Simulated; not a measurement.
# Ba3Hg: candidate structures, part 3 of 3

2 trial structures of Ba3Hg are relaxed, then compared.

DFT PBE, scalar-relativistic, plane waves, PAW. The steps go on from the part before.

## Step 7: Full relaxation (candidate B)

File input.yaml:

```yaml
crystal:
  lattice:
    - [0.0, 4.2882529932, 4.2882529932]
    - [4.2882529932, 0.0, 4.2882529932]
    - [4.2882529932, 4.2882529932, 0.0]
  atoms:
    - { symbol: Ba, position: [0.5, 0.5, 0.5] }
    - { symbol: Ba, position: [0.25, 0.25, 0.25] }
    - { symbol: Ba, position: [0.75, 0.75, 0.75] }
    - { symbol: Hg, position: [0.0, 0.0, 0.0] }
basis:
  ecutwfc: 420
kpoints:
  mp_grid: { grid: [10, 10, 10] }
hamiltonian:
  xc: pbe
scf:
  occupations: { method: gaussian, width: 0.1 }
output:
  forces: true
  stress: true
  eigenvalues: true
relax:
  adjacent_minimum: "off"
  f_tol: 0.01
  max_steps: 80
  cell: { stress_tol: 0.05 }
```

Command:

```
$ dft run input.yaml --threads 1 --pin off --max-ram 2560MiB --backend cpu --events-out ev --progress --plain --runs-dir out
```

What it wrote:

```text
Warning: RAYON_NUM_THREADS=1 ignored (pool sized by the plan → 1); use --threads N
Engine: dft, aarch64-unknown-linux-gnu
Pseudopotentials: kind: paw
Pseudopotential: Ba, paw, valence charge 10, recommended cutoff 420 eV (normal), Ba.paw
Pseudopotential: Hg, paw, valence charge 20, recommended cutoff 420 eV (normal), Hg.paw
Functional definition: PBE
  parameter kappa = 0.804
  parameter beta = 0.06672455060314922
  exchange = pbe_x(kappa = kappa, mu = beta*pi^2/3)
  correlation = pbe_c(beta = beta)
Crystal: 4 atoms, lattice volume = 157.714 Å³
Basis set: ecut = 420 eV, 3119 PW (Γ), exchange–correlation on 90×90×90 points (8 copies of the dense FFT grid, shifted against one another)
Bands: 30, of which v1, the nominal top of the filled ones, is band 25 counted from 1 (24 counted from 0)
Symmetry: 48 space group operations
Space group: Fm-3m (ITA 225), of the structure as read, at distance tolerance 5.4e-5 Å
k-points: 47 of 1000
Non-local potential: Ba, projectors of the file, l = 0: 3, l = 1: 2, l = 2: 2, l = 3: 2
Non-local potential: Hg, projectors of the file, l = 0: 3, l = 1: 2, l = 2: 2, l = 3: 1
PAW form: soft (Blöchl's): semilocal exchange-correlation on the pseudo side does not see the compensation charge
PAW one-centre angular grid: Ba, 194 points (default); XC on 64 Gauss nodes
PAW one-centre angular grid: Hg, 590 points (default); XC on 64 Gauss nodes
Initial density: superposition of atomic densities (neutral atoms: chi_scale 0, normalization atom), corrected by the library's trained network
Initial wavefunctions: pseudopotential atomic-orbital guess
Functional: x = pbe(κ = 0.804, μ = 0.2195149727645171), c = pbe(β = 0.06672455060314922)
SCF iter   1: F=—  HF=-31662.295652 eV  |F-HF|=—  |Δ(HF+E_count)|=         —  Δρ=1.79e-3  dr2=8.92e-3  ethr=1.77e-3  ⟨swp⟩=8.0  Hψ=6798  notcnv=0
preconditioner: auto → Kerker (q_TF=auto, 2.253 Å⁻¹)  [metal: Δε(μ)=0.045 eV  Ē_g=9.994 eV  σ=0.100 eV  W_gap=0.24  n_scr=26 (ndim 8)  ℏωp=17.7 eV  f_vac=0.000  D(μ)=3.22/eV (n_scr^D=14)]
SCF iter   2: F=—  HF=-31662.296384 eV  |F-HF|=—  |Δ(HF+E_count)|=   7.33e-4  Δρ=1.13e-3  dr2=3.73e-3  ethr=1.78e-5  ⟨swp⟩=2.2  Hψ=2932  notcnv=0
SCF iter   3: F=—  HF=-31662.296274 eV  |F-HF|=—  |Δ(HF+E_count)|=   1.10e-4  Δρ=2.35e-4  dr2=1.80e-4  ethr=7.46e-6  ⟨swp⟩=2.2  Hψ=2321  notcnv=0
SCF iter   4: F=—  HF=-31662.296273 eV  |F-HF|=—  |Δ(HF+E_count)|=   1.24e-6  Δρ=1.19e-4  dr2=5.49e-5  ethr=3.60e-7  ⟨swp⟩=2.1  Hψ=2432  notcnv=0
SCF iter   5: F=—  HF=-31662.296338 eV  |F-HF|=—  |Δ(HF+E_count)|=   6.48e-5  Δρ=4.73e-5  dr2=7.83e-6  ethr=1.10e-7  ⟨swp⟩=2.0  Hψ=2061  notcnv=0
SCF iter   6: F=—  HF=-31662.296337 eV  |F-HF|=—  |Δ(HF+E_count)|=   7.61e-7  Δρ=8.88e-6  dr2=2.37e-7  ethr=1.57e-8  ⟨swp⟩=2.0  Hψ=2236  notcnv=0
SCF iter   7: F=-31662.296337 eV  HF=-31662.296337 eV  |F-HF|=2.44e-9  |Δ(HF+E_count)|=   7.44e-9  Δρ=2.23e-6  dr2=9.70e-9  ethr=2.00e-10  ⟨swp⟩=8.2  Hψ=7742  notcnv=0
SCF 1 converged in 7 iterations: F = -31662.296337 eV  dr2 = 9.70e-9
relax step   1: F+E_penalty+E_count = -31662.29633722 eV  Δ(F+E_penalty+E_count) = +0.000e0 eV  max|allowed force component| = 9.252e-18 eV/Å  Δτ_max = 0.0000 Å  P = +0.940 GPa  Ω = 157.714 Å³  (7 SCF iters, dr2 threshold 1.00e-7 eV, accepted)
Crystal: 4 atoms, lattice volume = 161.975 Å³
Basis set: ecut = 420 eV, 3143 PW (Γ), exchange–correlation on 90×90×90 points (8 copies of the dense FFT grid, shifted against one another)
Initial density: handed on by an earlier stage of this run
Initial wavefunctions: those handed on with the density
iter 1 solved again at ethr=4.20e-5 eV; its pass at ethr=3.10e-3 eV (dr2=2.10e-2 eV) is discarded
SCF iter   1: F=—  HF=-31662.322414 eV  |F-HF|=—  |Δ(HF+E_count)|=         —  Δρ=2.18e-3  dr2=2.26e-2  ethr=4.20e-5  ⟨swp⟩=2.0  Hψ=8121  notcnv=0
preconditioner: auto → Kerker (q_TF=auto, 2.243 Å⁻¹)  [metal: Δε(μ)=0.022 eV  Ē_g=10.049 eV  σ=0.100 eV  W_gap=0.12  n_scr=26 (ndim 8)  ℏωp=17.5 eV  f_vac=0.000  D(μ)=3.67/eV (n_scr^D=14)]
SCF iter   2: F=—  HF=-31662.317590 eV  |F-HF|=—  |Δ(HF+E_count)|=   4.82e-3  Δρ=1.03e-3  dr2=6.12e-3  ethr=4.20e-5  ⟨swp⟩=2.0  Hψ=1695  notcnv=0
SCF iter   3: F=—  HF=-31662.316054 eV  |F-HF|=—  |Δ(HF+E_count)|=   1.54e-3  Δρ=2.64e-4  dr2=2.00e-4  ethr=1.22e-5  ⟨swp⟩=2.0  Hψ=1825  notcnv=0
SCF iter   4: F=—  HF=-31662.316084 eV  |F-HF|=—  |Δ(HF+E_count)|=   2.99e-5  Δρ=5.00e-5  dr2=4.12e-6  ethr=4.00e-7  ⟨swp⟩=2.1  Hψ=2616  notcnv=0
SCF iter   5: F=-31662.316085 eV  HF=-31662.316085 eV  |F-HF|=8.29e-8  |Δ(HF+E_count)|=   9.89e-7  Δρ=1.04e-5  dr2=3.54e-7  ethr=8.00e-10  ⟨swp⟩=9.0  Hψ=8439  notcnv=0
SCF 2 converged in 5 iterations: F = -31662.316085 eV  dr2 = 3.54e-7
relax step   2: F+E_penalty+E_count = -31662.31608459 eV  Δ(F+E_penalty+E_count) = -1.975e-2 eV  max|allowed force component| = 6.418e-17 eV/Å  Δτ_max = 0.0000 Å  P = +0.583 GPa  Ω = 161.975 Å³  energy of the carried Pulay correction = -2.501e-4 eV  (5 SCF iters, dr2 threshold 4.00e-7 eV, accepted)
Crystal: 4 atoms, lattice volume = 169.449 Å³
Basis set: ecut = 420 eV, 3287 PW (Γ), exchange–correlation on 90×90×90 points (8 copies of the dense FFT grid, shifted against one another)
iter 1 solved again at ethr=1.23e-4 eV; its pass at ethr=3.10e-3 eV (dr2=6.17e-2 eV) is discarded
SCF iter   1: F=—  HF=-31662.350054 eV  |F-HF|=—  |Δ(HF+E_count)|=         —  Δρ=3.53e-3  dr2=6.22e-2  ethr=1.23e-4  ⟨swp⟩=1.2  Hψ=8673  notcnv=0
preconditioner: auto → Kerker (q_TF=auto, 2.226 Å⁻¹)  [metal: Δε(μ)=0.002 eV  Ē_g=10.063 eV  σ=0.100 eV  W_gap=0.01  n_scr=26 (ndim 8)  ℏωp=17.1 eV  f_vac=0.000  D(μ)=4.95/eV (n_scr^D=26)]
SCF iter   2: F=—  HF=-31662.336656 eV  |F-HF|=—  |Δ(HF+E_count)|=   1.34e-2  Δρ=1.67e-3  dr2=1.60e-2  ethr=1.23e-4  ⟨swp⟩=2.0  Hψ=2429  notcnv=0
SCF iter   3: F=—  HF=-31662.332584 eV  |F-HF|=—  |Δ(HF+E_count)|=   4.07e-3  Δρ=4.25e-4  dr2=6.14e-4  ethr=3.20e-5  ⟨swp⟩=2.0  Hψ=1869  notcnv=0
SCF iter   4: F=—  HF=-31662.332483 eV  |F-HF|=—  |Δ(HF+E_count)|=   1.02e-4  Δρ=1.13e-4  dr2=2.78e-5  ethr=1.23e-6  ⟨swp⟩=2.0  Hψ=2977  notcnv=0
SCF iter   5: F=—  HF=-31662.332562 eV  |F-HF|=—  |Δ(HF+E_count)|=   7.90e-5  Δρ=3.38e-5  dr2=3.46e-6  ethr=5.56e-8  ⟨swp⟩=2.0  Hψ=2590  notcnv=0
SCF iter   6: F=-31662.332561 eV  HF=-31662.332561 eV  |F-HF|=1.13e-7  |Δ(HF+E_count)|=   3.87e-7  Δρ=6.86e-6  dr2=1.57e-7  ethr=8.00e-10  ⟨swp⟩=7.6  Hψ=9627  notcnv=0
SCF 3 converged in 6 iterations: F = -31662.332561 eV  dr2 = 1.57e-7
relax step   3: F+E_penalty+E_count = -31662.33256101 eV  Δ(F+E_penalty+E_count) = -1.648e-2 eV  max|allowed force component| = 5.898e-17 eV/Å  Δτ_max = 0.0000 Å  P = +0.175 GPa  Ω = 169.449 Å³  energy of the carried Pulay correction = -6.733e-4 eV  (6 SCF iters, dr2 threshold 4.00e-7 eV, accepted)
Crystal: 4 atoms, lattice volume = 174.119 Å³
Basis set: ecut = 420 eV, 3479 PW (Γ), exchange–correlation on 90×90×90 points (8 copies of the dense FFT grid, shifted against one another)
iter 1 solved again at ethr=4.06e-5 eV; its pass at ethr=3.10e-3 eV (dr2=2.03e-2 eV) is discarded
SCF iter   1: F=—  HF=-31662.340410 eV  |F-HF|=—  |Δ(HF+E_count)|=         —  Δρ=2.04e-3  dr2=2.14e-2  ethr=4.06e-5  ⟨swp⟩=3.7  Hψ=8374  notcnv=0
preconditioner: auto → Kerker (q_TF=auto, 2.216 Å⁻¹)  [metal: Δε(μ)=0.006 eV  Ē_g=10.019 eV  σ=0.100 eV  W_gap=0.03  n_scr=26 (ndim 8)  ℏωp=16.9 eV  f_vac=0.000  D(μ)=5.46/eV (n_scr^D=50)]
SCF iter   2: F=—  HF=-31662.335876 eV  |F-HF|=—  |Δ(HF+E_count)|=   4.53e-3  Δρ=9.78e-4  dr2=5.78e-3  ethr=4.06e-5  ⟨swp⟩=2.0  Hψ=1898  notcnv=0
SCF iter   3: F=—  HF=-31662.334498 eV  |F-HF|=—  |Δ(HF+E_count)|=   1.38e-3  Δρ=2.55e-4  dr2=1.82e-4  ethr=1.16e-5  ⟨swp⟩=2.0  Hψ=1883  notcnv=0
SCF iter   4: F=—  HF=-31662.334476 eV  |F-HF|=—  |Δ(HF+E_count)|=   2.21e-5  Δρ=6.34e-5  dr2=1.17e-5  ethr=3.64e-7  ⟨swp⟩=2.0  Hψ=2615  notcnv=0
SCF iter   5: F=—  HF=-31662.334555 eV  |F-HF|=—  |Δ(HF+E_count)|=   7.96e-5  Δρ=1.56e-5  dr2=1.33e-6  ethr=2.34e-8  ⟨swp⟩=2.0  Hψ=2603  notcnv=0
SCF iter   6: F=—  HF=-31662.334555 eV  |F-HF|=—  |Δ(HF+E_count)|=   1.35e-7  Δρ=5.07e-6  dr2=1.06e-7  ethr=2.66e-9  ⟨swp⟩=2.0  Hψ=2304  notcnv=0
SCF iter   7: F=-31662.334555 eV  HF=-31662.334555 eV  |F-HF|=5.09e-9  |Δ(HF+E_count)|=   2.51e-8  Δρ=1.36e-6  dr2=7.25e-9  ethr=1.53e-10  ⟨swp⟩=8.0  Hψ=8432  notcnv=0
SCF 4 converged in 7 iterations: F = -31662.334555 eV  dr2 = 7.25e-9
relax step   4: F+E_penalty+E_count = -31662.33455523 eV  Δ(F+E_penalty+E_count) = -1.994e-3 eV  max|allowed force component| = 7.748e-17 eV/Å  Δτ_max = 0.0000 Å  P = -0.016 GPa  Ω = 174.119 Å³  energy of the carried Pulay correction = -9.280e-4 eV  (7 SCF iters, dr2 threshold 7.63e-8 eV, accepted)
Initial wavefunctions: pseudopotential atomic-orbital guess (no wavefunctions were taken with the density)
iter 1 solved again at ethr=2.34e-7 eV; its pass at ethr=3.10e-3 eV (dr2=1.17e-4 eV) is discarded
SCF iter   1: F=—  HF=-31662.334779 eV  |F-HF|=—  |Δ(HF+E_count)|=         —  Δρ=1.90e-4  dr2=3.36e-6  ethr=2.34e-7  ⟨swp⟩=3.7  Hψ=12201  notcnv=0
preconditioner: auto → Kerker (q_TF=auto, 2.216 Å⁻¹)  [metal: Δε(μ)=0.007 eV  Ē_g=9.955 eV  σ=0.100 eV  W_gap=0.04  n_scr=26 (ndim 8)  ℏωp=16.9 eV  f_vac=0.000  D(μ)=5.59/eV (n_scr^D=50)]
SCF iter   2: F=—  HF=-31662.335245 eV  |F-HF|=—  |Δ(HF+E_count)|=   4.67e-4  Δρ=9.56e-5  dr2=7.75e-7  ethr=6.73e-9  ⟨swp⟩=2.6  Hψ=2545  notcnv=0
SCF iter   3: F=—  HF=-31662.335379 eV  |F-HF|=—  |Δ(HF+E_count)|=   1.34e-4  Δρ=9.31e-6  dr2=1.10e-8  ethr=1.55e-9  ⟨swp⟩=2.0  Hψ=2553  notcnv=0
SCF iter   4: F=—  HF=-31662.335380 eV  |F-HF|=—  |Δ(HF+E_count)|=   1.06e-6  Δρ=7.70e-7  dr2=2.87e-10  ethr=2.19e-11  ⟨swp⟩=2.0  Hψ=2604  notcnv=0
SCF iter   5: F=-31662.335380 eV  HF=-31662.335380 eV  |F-HF|=3.64e-12  |Δ(HF+E_count)|=   5.21e-9  Δρ=1.69e-7  dr2=2.00e-11  ethr=1.00e-12  ⟨swp⟩=7.4  Hψ=7138  notcnv=0
SCF 5 converged in 5 iterations: F = -31662.335380 eV  dr2 = 2.00e-11
relax step   5: F+E_penalty+E_count = -31662.33537979 eV  Δ(F+E_penalty+E_count) = -8.246e-4 eV  max|allowed force component| = 6.708e-17 eV/Å  Δτ_max = 0.0000 Å  P = -0.018 GPa  Ω = 174.119 Å³  stress off target by 1.77e-2 GPa  SCF on the basis re-selected at this cell (its energy is not comparable with the rows above)  (5 SCF iters)
basis re-selected at this cell: Δ(F+E_penalty+E_count) = -8.246e-4 eV, ΔP = -0.001 GPa vs the last step (what re-selecting the basis moved, of the pressure what is left beyond the Pulay correction that the steps carried, after the strain that the cell walked since its last selection, with what the two solves' SCF thresholds leave and, on support functions, any second-order correction that the steps lacked; it is no measure of the basis error at this ecutwfc). This SCF's stress stands 1.77e-2 GPa from its target on what of the cell is left free (relax.cell.stress_tol is 5.00e-2 GPa) and its largest allowed force component is 6.71e-17 eV/Å (relax.f_tol is 1.00e-2 eV/Å): within both
SCF converged after 5 iterations
Free energy (F): -31662.335380 eV
Harris-Foulkes:  -31662.335380 eV  (|F-HF|=3.64e-12)
Internal energy: -31662.307419 eV  (E = F + TS)
E sigma→0 (E₀):  -31662.321399 eV
Entropy (-TS):   -0.027961 eV (-6.990 meV/atom)
Fermi energy:    8.798978 eV
--- Per-component energies (eV) ---
  E_band       = -672.085116
  E_kinetic    = 1107.001253
  E_local      = -4689.936468  (includes V_loc(G=0)·N_el)
  E_nonlocal   = 243.115290
  E_hartree    = 1941.600470
  E_xc         = -723.093568
  E_vxc        = -667.394330  (∫ρ·V_xc dr)
  E_paw        = -25621.455228  (= ΣΔE_a)
  E_vpaw       = -548.072519  (= ΣTr[D̂ρ^β])
  E_aug_tail   = 0.000916  (compensation charges beyond the density's cutoff)
  E_ewald      = -3919.540085
  E_smearing   = -0.027961  (= −TS)
  E_closure    = 0.000000  (closes the sum)
  Σ components = -31662.335380   (vs F -31662.335380, Δ=0.00e0)
--- Forces (eV/Å), atoms counted from 1 ---
  atom   1  Ba     0.00000000    -0.00000000     0.00000000
  atom   2  Ba    -0.00000000     0.00000000     0.00000000
  atom   3  Ba     0.00000000    -0.00000000    -0.00000000
  atom   4  Hg     0.00000000    -0.00000000    -0.00000000
  max |Σ_I F_I| component: 2.78e-17 eV/Å
--- Stress (GPa, compression-positive) ---
       -0.017732      -0.000000       0.000000
       -0.000000      -0.017732      -0.000000
       -0.000000      -0.000000      -0.017732
  P = ⅓ Tr σ = -0.0177 GPa (-0.177 kbar)
--- Band table (eV; the first three rows and the last of 47) ---
  k-point 0: bands = ["-105.9746", "-54.3930", "-54.3930", "-54.3930", "-20.2215", "-19.8339", "-19.8263", "-5.6103", "-5.6103", "-5.6103", "-5.2177", "-5.2177", "-5.2177", "-4.8236", "-4.8236", "-4.8236", "2.2338", "2.2338", "2.2475", "2.2475", "2.2475", "3.9095", "8.3426", "8.3426", "8.5610", "8.5610", "8.5610", "9.2873", "10.0218", "10.0218"]
  k-point 1: bands = ["-105.9746", "-54.3929", "-54.3929", "-54.3929", "-20.2190", "-19.8354", "-19.8274", "-5.6238", "-5.6211", "-5.6211", "-5.2050", "-5.2050", "-5.1829", "-4.8470", "-4.8250", "-4.8250", "2.2360", "2.2360", "2.2441", "2.2465", "2.2465", "3.9718", "8.2013", "8.2365", "8.2365", "8.7581", "8.7581", "9.7161", "9.9893", "9.9893"]
  k-point 2: bands = ["-105.9746", "-54.3929", "-54.3929", "-54.3929", "-20.2123", "-19.8394", "-19.8306", "-5.6465", "-5.6465", "-5.6455", "-5.1747", "-5.1747", "-5.1070", "-4.9060", "-4.8285", "-4.8285", "2.2349", "2.2409", "2.2409", "2.2448", "2.2448", "4.1355", "7.8009", "8.1576", "8.1576", "9.0782", "9.0782", "9.6393", "9.9244", "9.9244"]
  k-point 46: bands = ["-105.9746", "-54.3929", "-54.3929", "-54.3929", "-20.1845", "-19.8525", "-19.8475", "-5.8210", "-5.7040", "-5.5991", "-5.2578", "-4.9555", "-4.9452", "-4.9119", "-4.8784", "-4.8668", "2.2129", "2.2215", "2.2307", "2.2468", "2.2557", "4.5917", "7.7645", "7.9421", "8.7198", "8.8944", "9.4540", "9.6383", "9.6878", "10.2664"]
--- Relaxed structure (4 steps of the walk, 4 accepted, 1 SCFs on fresh bases) ---
  F+E_penalty+E_count = -31662.33537979 eV   max|allowed force component| = 6.708e-17 eV/Å   (the final SCF, on the basis selected at the relaxed cell)
  cell:  # Å, volume = 174.1185 Å³
    - [9.787070183920227e-34, 4.432053450595866, 4.432053450595866]
    - [4.432053450595866, -2.12597432849862e-35, 4.432053450595866]
    - [4.432053450595866, 4.432053450595866, -8.725824606333699e-34]
  atoms:
    - { symbol: Ba, position: [0.5, 0.5, 0.5] }
    - { symbol: Ba, position: [0.25, 0.25, 0.25] }
    - { symbol: Ba, position: [0.7500000000000001, 0.7500000000000001, 0.7500000000000001] }
    - { symbol: Hg, position: [3.8566805361984137e-35, -1.388872823877366e-35, 1.511970815214708e-34] }
```

Wall time 83 s (1 thread of Arm Neoverse V1, shared host); peak memory 0.53 GiB.

The steps of the relaxation:

```csv
step,E - E(step 1) (eV/cell),largest force component (eV/Å),pressure (GPa),volume (Å³)
1,0.0000,0.0000,0.94,157.71
2,-0.0197,0.0000,0.58,161.97
3,-0.0362,0.0000,0.17,169.45
4,-0.0382,0.0000,-0.02,174.12
5,-0.0390,0.0000,-0.02,174.12
```

Step 1 is the start. Step 5 repeats the geometry before it on a plane-wave basis chosen anew for that cell, so its energy need not be comparable with the rows above.

Lengths and angles in the start's conventional setting:

|  | before | after | change |
| --- | --- | --- | --- |
| a (Å) | 8.577 | 8.864 | +3.4 % |
| b (Å) | 8.577 | 8.864 | +3.4 % |
| c (Å) | 8.577 | 8.864 | +3.4 % |
| volume (Å³/atom) | 39.43 | 43.53 | +10.4 % |
| shortest distance (Å) | 3.714 | 3.838 | +3.4 % |
| space group (0.01 Å) | Fm-3m | Fm-3m | same |

Forces and stress were held to the start's 48 operations: a distortion of lower symmetry was not tested.

## Step 8: Relaxation repeated from the new cell (candidate B)

input.yaml: that of step 7 with these lines changed.

```diff
@@ -2,5 +2,5 @@
   lattice:
-    - [0.0, 4.2882529932, 4.2882529932]
-    - [4.2882529932, 0.0, 4.2882529932]
-    - [4.2882529932, 4.2882529932, 0.0]
+    - [0.0, 4.4320534506, 4.4320534506]
+    - [4.4320534506, 0.0, 4.4320534506]
+    - [4.4320534506, 4.4320534506, 0.0]
   atoms:
```

Command:

```
$ dft run input.yaml --threads 1 --pin off --max-ram 2560MiB --backend cpu --events-out ev --progress --plain --runs-dir out
```

What it wrote (excerpt; [...] marks lines left out):

```text
Warning: RAYON_NUM_THREADS=1 ignored (pool sized by the plan → 1); use --threads N
[...]
[... 4 set-up lines as earlier in the session ...]
[...]
Crystal: 4 atoms, lattice volume = 174.119 Å³
[...]
  cell:  # Å, volume = 174.1185 Å³
    - [0.0, 4.4320534506, 4.4320534506]
    - [4.4320534506, 0.0, 4.4320534506]
    - [4.4320534506, 4.4320534506, 0.0]
  atoms:
    - { symbol: Ba, position: [0.49999999999999994, 0.49999999999999994, 0.49999999999999994] }
    - { symbol: Ba, position: [0.24999999999999997, 0.24999999999999997, 0.24999999999999997] }
    - { symbol: Ba, position: [0.7499999999999999, 0.7499999999999999, 0.7499999999999999] }
    - { symbol: Hg, position: [0.0, 0.0, 0.0] }
```

Run time: 34 s. Hardware: 1 thread of Arm Neoverse V1, shared host; peak memory 0.53 GiB.

Relaxation path:

```csv
step,energy from step 1 (eV/cell),largest force component (eV/Å),pressure (GPa),volume (Å³)
1,0.0000,0.0000,-0.02,174.12
2,0.0000,0.0000,-0.02,174.12
```

Step 1 is the start. Step 2 repeats the geometry before it on a plane-wave basis chosen anew for that cell, so its energy need not be comparable with the rows above.

Lengths and angles in the start's conventional setting:

|  | before | after | change |
| --- | --- | --- | --- |
| a (Å) | 8.864 | 8.864 | 0.0 % |
| b (Å) | 8.864 | 8.864 | 0.0 % |
| c (Å) | 8.864 | 8.864 | 0.0 % |
| volume (Å³/atom) | 43.53 | 43.53 | 0.0 % |
| shortest distance (Å) | 3.838 | 3.838 | 0.0 % |
| space group (0.01 Å) | Fm-3m | Fm-3m | same |

Forces and stress were held to the start's 48 operations: a distortion of lower symmetry was not tested.

## Step 9: Ranking

This closing draws on all 3 parts.

Formation energies count from the elements, computed with the same settings in runs not shown here.

| candidate | start | space group at the end | atoms | volume (Å³/atom) | energy above the lowest (meV/atom) | gap on the mesh (eV) | formation energy (eV/atom) |
| --- | --- | --- | --- | --- | --- | --- | --- |
| A | TiAl3 (D0_22) type (I4/mmm, No. 139) | I4/mmm | 4 | 46.42 | 0.0 | 0.00 | -0.081 |
| B | anti-BiF3 (D0_3) type (Fm-3m, No. 225) | Fm-3m | 4 | 43.53 | 15.1 | 0.00 | -0.066 |

In words: The lowest is A, in I4/mmm; B follows 15 meV/atom higher. The ranking holds among these candidates alone. With -0.08 eV/atom the lowest lies under the elements, which doesn't yet make it stable against other compounds of them. The runs treat Hg without spin-orbit coupling.
